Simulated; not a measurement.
# An F vacancy in fluorite CaF2, 95 atoms, charge +1

Wanted: path and barrier of the jump (PBEsol and HSE06).

Program: an electronic-structure code, PAW, plane waves. These are calculated values, not measurements.

## Step 1: Starting point

95 atoms (63 F, 32 Ca); a = 10.843 Å, b = 10.843 Å, c = 10.843 Å, α = 90.00°, β = 90.00°, γ = 90.00°. All atoms were shaken off their sites by about 0.02 Å along each axis. Defect site 1: (0.375, 0.625, 0.625).

Steps to follow: (2) PBEsol relaxation at the single k point (¼, ¼, ¼), on 1 × NVIDIA GB200 with 8 threads of Arm Neoverse-V2; (3) HSE06 single point at the single k point (¼, ¼, ¼), on 1 × NVIDIA GB200 with 8 threads of Arm Neoverse-V2; (4) PBEsol band at the single k point (¼, ¼, ¼), on 1 × NVIDIA GB200 with 8 threads of Arm Neoverse-V2; (5) HSE06 single point at the single k point (¼, ¼, ¼), on 1 × NVIDIA GB200 with 8 threads of Arm Neoverse-V2.

## Step 2: PBEsol relaxation in the fixed cell

File in.yaml:

```yaml
crystal:
  lattice:
    - [10.842676, 0.000000, 0.000000]
    - [0.000000, 10.842676, 0.000000]
    - [0.000000, 0.000000, 10.842676]
  atoms:
    - { symbol: F, position: [0.373910, 0.125917, 0.124788] }
    - { symbol: F, position: [0.377063, 0.127374, 0.624394] }
    - { symbol: F, position: [0.377206, 0.624960, 0.127283] }
    - { symbol: F, position: [0.879412, 0.126241, 0.127129] }
    - { symbol: F, position: [0.875347, 0.122740, 0.626944] }
    - { symbol: F, position: [0.875224, 0.626335, 0.126421] }
    - { symbol: F, position: [0.873729, 0.626699, 0.624473] }
    - { symbol: F, position: [0.124398, 0.376901, 0.124485] }
    - { symbol: F, position: [0.123783, 0.374782, 0.625318] }
    - { symbol: F, position: [0.122324, 0.873258, 0.126344] }
    - { symbol: F, position: [0.124279, 0.871808, 0.622260] }
    - { symbol: F, position: [0.625802, 0.373234, 0.123956] }
    - { symbol: F, position: [0.625668, 0.374991, 0.627782] }
    - { symbol: F, position: [0.624613, 0.879308, 0.129054] }
    - { symbol: F, position: [0.621267, 0.874241, 0.624846] }
    - { symbol: F, position: [0.125652, 0.125217, 0.377486] }
    - { symbol: F, position: [0.124187, 0.126750, 0.877415] }
    - { symbol: F, position: [0.123327, 0.623810, 0.375543] }
    - { symbol: F, position: [0.126953, 0.624504, 0.879854] }
    - { symbol: F, position: [0.625680, 0.124875, 0.374871] }
    - { symbol: F, position: [0.624523, 0.121988, 0.877241] }
    - { symbol: F, position: [0.623141, 0.624450, 0.372523] }
    - { symbol: F, position: [0.625327, 0.629376, 0.875877] }
    - { symbol: F, position: [0.124737, 0.123655, 0.128137] }
    - { symbol: F, position: [0.125831, 0.123072, 0.624495] }
    - { symbol: F, position: [0.127147, 0.622307, 0.124143] }
    - { symbol: F, position: [0.124744, 0.621940, 0.625120] }
    - { symbol: F, position: [0.628823, 0.123576, 0.126833] }
    - { symbol: F, position: [0.623618, 0.122713, 0.624993] }
    - { symbol: F, position: [0.627580, 0.627037, 0.125547] }
    - { symbol: F, position: [0.624112, 0.623736, 0.624491] }
    - { symbol: F, position: [0.375725, 0.373734, 0.374702] }
    - { symbol: F, position: [0.376287, 0.375152, 0.874835] }
    - { symbol: F, position: [0.375139, 0.868947, 0.372914] }
    - { symbol: F, position: [0.376760, 0.875015, 0.872409] }
    - { symbol: F, position: [0.875969, 0.374773, 0.374271] }
    - { symbol: F, position: [0.874683, 0.377307, 0.875902] }
    - { symbol: F, position: [0.872036, 0.875839, 0.373113] }
    - { symbol: F, position: [0.874112, 0.876727, 0.875121] }
    - { symbol: F, position: [0.376866, 0.373054, 0.126713] }
    - { symbol: F, position: [0.376205, 0.374482, 0.624014] }
    - { symbol: F, position: [0.374977, 0.876482, 0.125025] }
    - { symbol: F, position: [0.373582, 0.874211, 0.624154] }
    - { symbol: F, position: [0.877422, 0.374458, 0.126998] }
    - { symbol: F, position: [0.875090, 0.374892, 0.627200] }
    - { symbol: F, position: [0.874879, 0.874986, 0.125389] }
    - { symbol: F, position: [0.874694, 0.872743, 0.625433] }
    - { symbol: F, position: [0.375257, 0.123708, 0.373339] }
    - { symbol: F, position: [0.372852, 0.126146, 0.873711] }
    - { symbol: F, position: [0.376885, 0.628318, 0.376653] }
    - { symbol: F, position: [0.375490, 0.624892, 0.874860] }
    - { symbol: F, position: [0.875159, 0.121632, 0.372957] }
    - { symbol: F, position: [0.874484, 0.126810, 0.878935] }
    - { symbol: F, position: [0.875783, 0.624881, 0.374359] }
    - { symbol: F, position: [0.876523, 0.627456, 0.872787] }
    - { symbol: F, position: [0.123409, 0.378892, 0.374116] }
    - { symbol: F, position: [0.124880, 0.374808, 0.875069] }
    - { symbol: F, position: [0.125663, 0.875697, 0.374455] }
    - { symbol: F, position: [0.122665, 0.875483, 0.871894] }
    - { symbol: F, position: [0.627795, 0.371371, 0.374473] }
    - { symbol: F, position: [0.624229, 0.374097, 0.874938] }
    - { symbol: F, position: [0.625773, 0.875157, 0.373147] }
    - { symbol: F, position: [0.624332, 0.874783, 0.876059] }
    - { symbol: Ca, position: [0.997469, 0.004872, 0.000621] }
    - { symbol: Ca, position: [0.000345, 0.000694, 0.497629] }
    - { symbol: Ca, position: [0.996341, 0.500787, 0.992944] }
    - { symbol: Ca, position: [0.000832, 0.500668, 0.502961] }
    - { symbol: Ca, position: [0.499417, 0.001041, 0.996975] }
    - { symbol: Ca, position: [0.498970, 0.001060, 0.502107] }
    - { symbol: Ca, position: [0.497634, 0.497628, 0.999516] }
    - { symbol: Ca, position: [0.499977, 0.498481, 0.498793] }
    - { symbol: Ca, position: [0.250080, 0.251764, 0.999290] }
    - { symbol: Ca, position: [0.245410, 0.247518, 0.499625] }
    - { symbol: Ca, position: [0.252028, 0.749345, 0.996113] }
    - { symbol: Ca, position: [0.249335, 0.750877, 0.499957] }
    - { symbol: Ca, position: [0.751456, 0.247610, 0.002995] }
    - { symbol: Ca, position: [0.750407, 0.250822, 0.500458] }
    - { symbol: Ca, position: [0.750581, 0.752761, 0.003144] }
    - { symbol: Ca, position: [0.748568, 0.751003, 0.498200] }
    - { symbol: Ca, position: [0.250570, 0.002165, 0.250730] }
    - { symbol: Ca, position: [0.252685, 0.002917, 0.752437] }
    - { symbol: Ca, position: [0.250747, 0.500096, 0.252360] }
    - { symbol: Ca, position: [0.249994, 0.503176, 0.748832] }
    - { symbol: Ca, position: [0.749895, 0.998581, 0.250860] }
    - { symbol: Ca, position: [0.752943, 0.001409, 0.753800] }
    - { symbol: Ca, position: [0.749456, 0.499552, 0.250559] }
    - { symbol: Ca, position: [0.753873, 0.498902, 0.747789] }
    - { symbol: Ca, position: [0.003600, 0.248903, 0.249457] }
    - { symbol: Ca, position: [0.000943, 0.250236, 0.750214] }
    - { symbol: Ca, position: [0.001673, 0.748909, 0.250435] }
    - { symbol: Ca, position: [0.001309, 0.750832, 0.750751] }
    - { symbol: Ca, position: [0.498262, 0.246605, 0.250475] }
    - { symbol: Ca, position: [0.498315, 0.250877, 0.750372] }
    - { symbol: Ca, position: [0.499057, 0.749609, 0.248097] }
    - { symbol: Ca, position: [0.503403, 0.753033, 0.750149] }
  symmetry: { detect: false }
kpoints:
  mp_grid: { grid: [1, 1, 1], shift: [0.25, 0.25, 0.25] }
hamiltonian:
  xc: pbesol
total_charge: 1
scf:
  occupations: { method: fermi_dirac, width: 0.01 }
relax:
  f_tol: 0.03
  max_steps: 80
  escape_saddle: false
  adjacent_minimum: "off"
output:
  forces: true
  eigenvalues: true
  populations: true
  charged_corrections: { epsilon: 6.8 }
```

Run with:

```bash
$ dft run in.yaml --threads 8 --pin off --max-ram 118750MiB --runs-dir r --events-out ev --progress --plain --backend cuda --devices 0, --max-vram 170GiB
```

The runs that follow: HSE06 on the final geometry; The band; HSE06 single point.

**Question.** What will these runs give? Wanted: for each run, top filled to lowest empty.

As calculated:

```
                   level         time  top filled to lowest empty (eV)
      PBEsol, relaxation  3.5 s (GPU)                             7.17
                   HSE06   30 s (GPU)                             9.28
HSE06, at the band's top   29 s (GPU)                             9.61
```

```
                   quantity                             value
                 relaxation  4 recorded steps, 1.68 eV gained
              largest shift     0.22 Å (F41 and others alike)
barrier forwards, backwards                     0.27, 0.27 eV
                       jump                       F by 2.27 Å
            band iterations                                 4
    top less start by HSE06                           0.29 eV
```

Relaxation gains 1.68 eV, with shifts up to 0.22 Å (F41 and others alike). The PBEsol barrier is 0.27 eV forwards and 0.27 eV back, about 10 times kT at 300 K, without charge corrections. The cell's size and k points aren't converged for it. The top is a first-order saddle. On the same two geometries HSE06 gives 0.29 eV. At the same k points, PBEsol gives a spacing 2.11 eV smaller than the 9.28 eV of HSE06. In a defect cell this spacing can involve defect levels, so it need not be the gap.
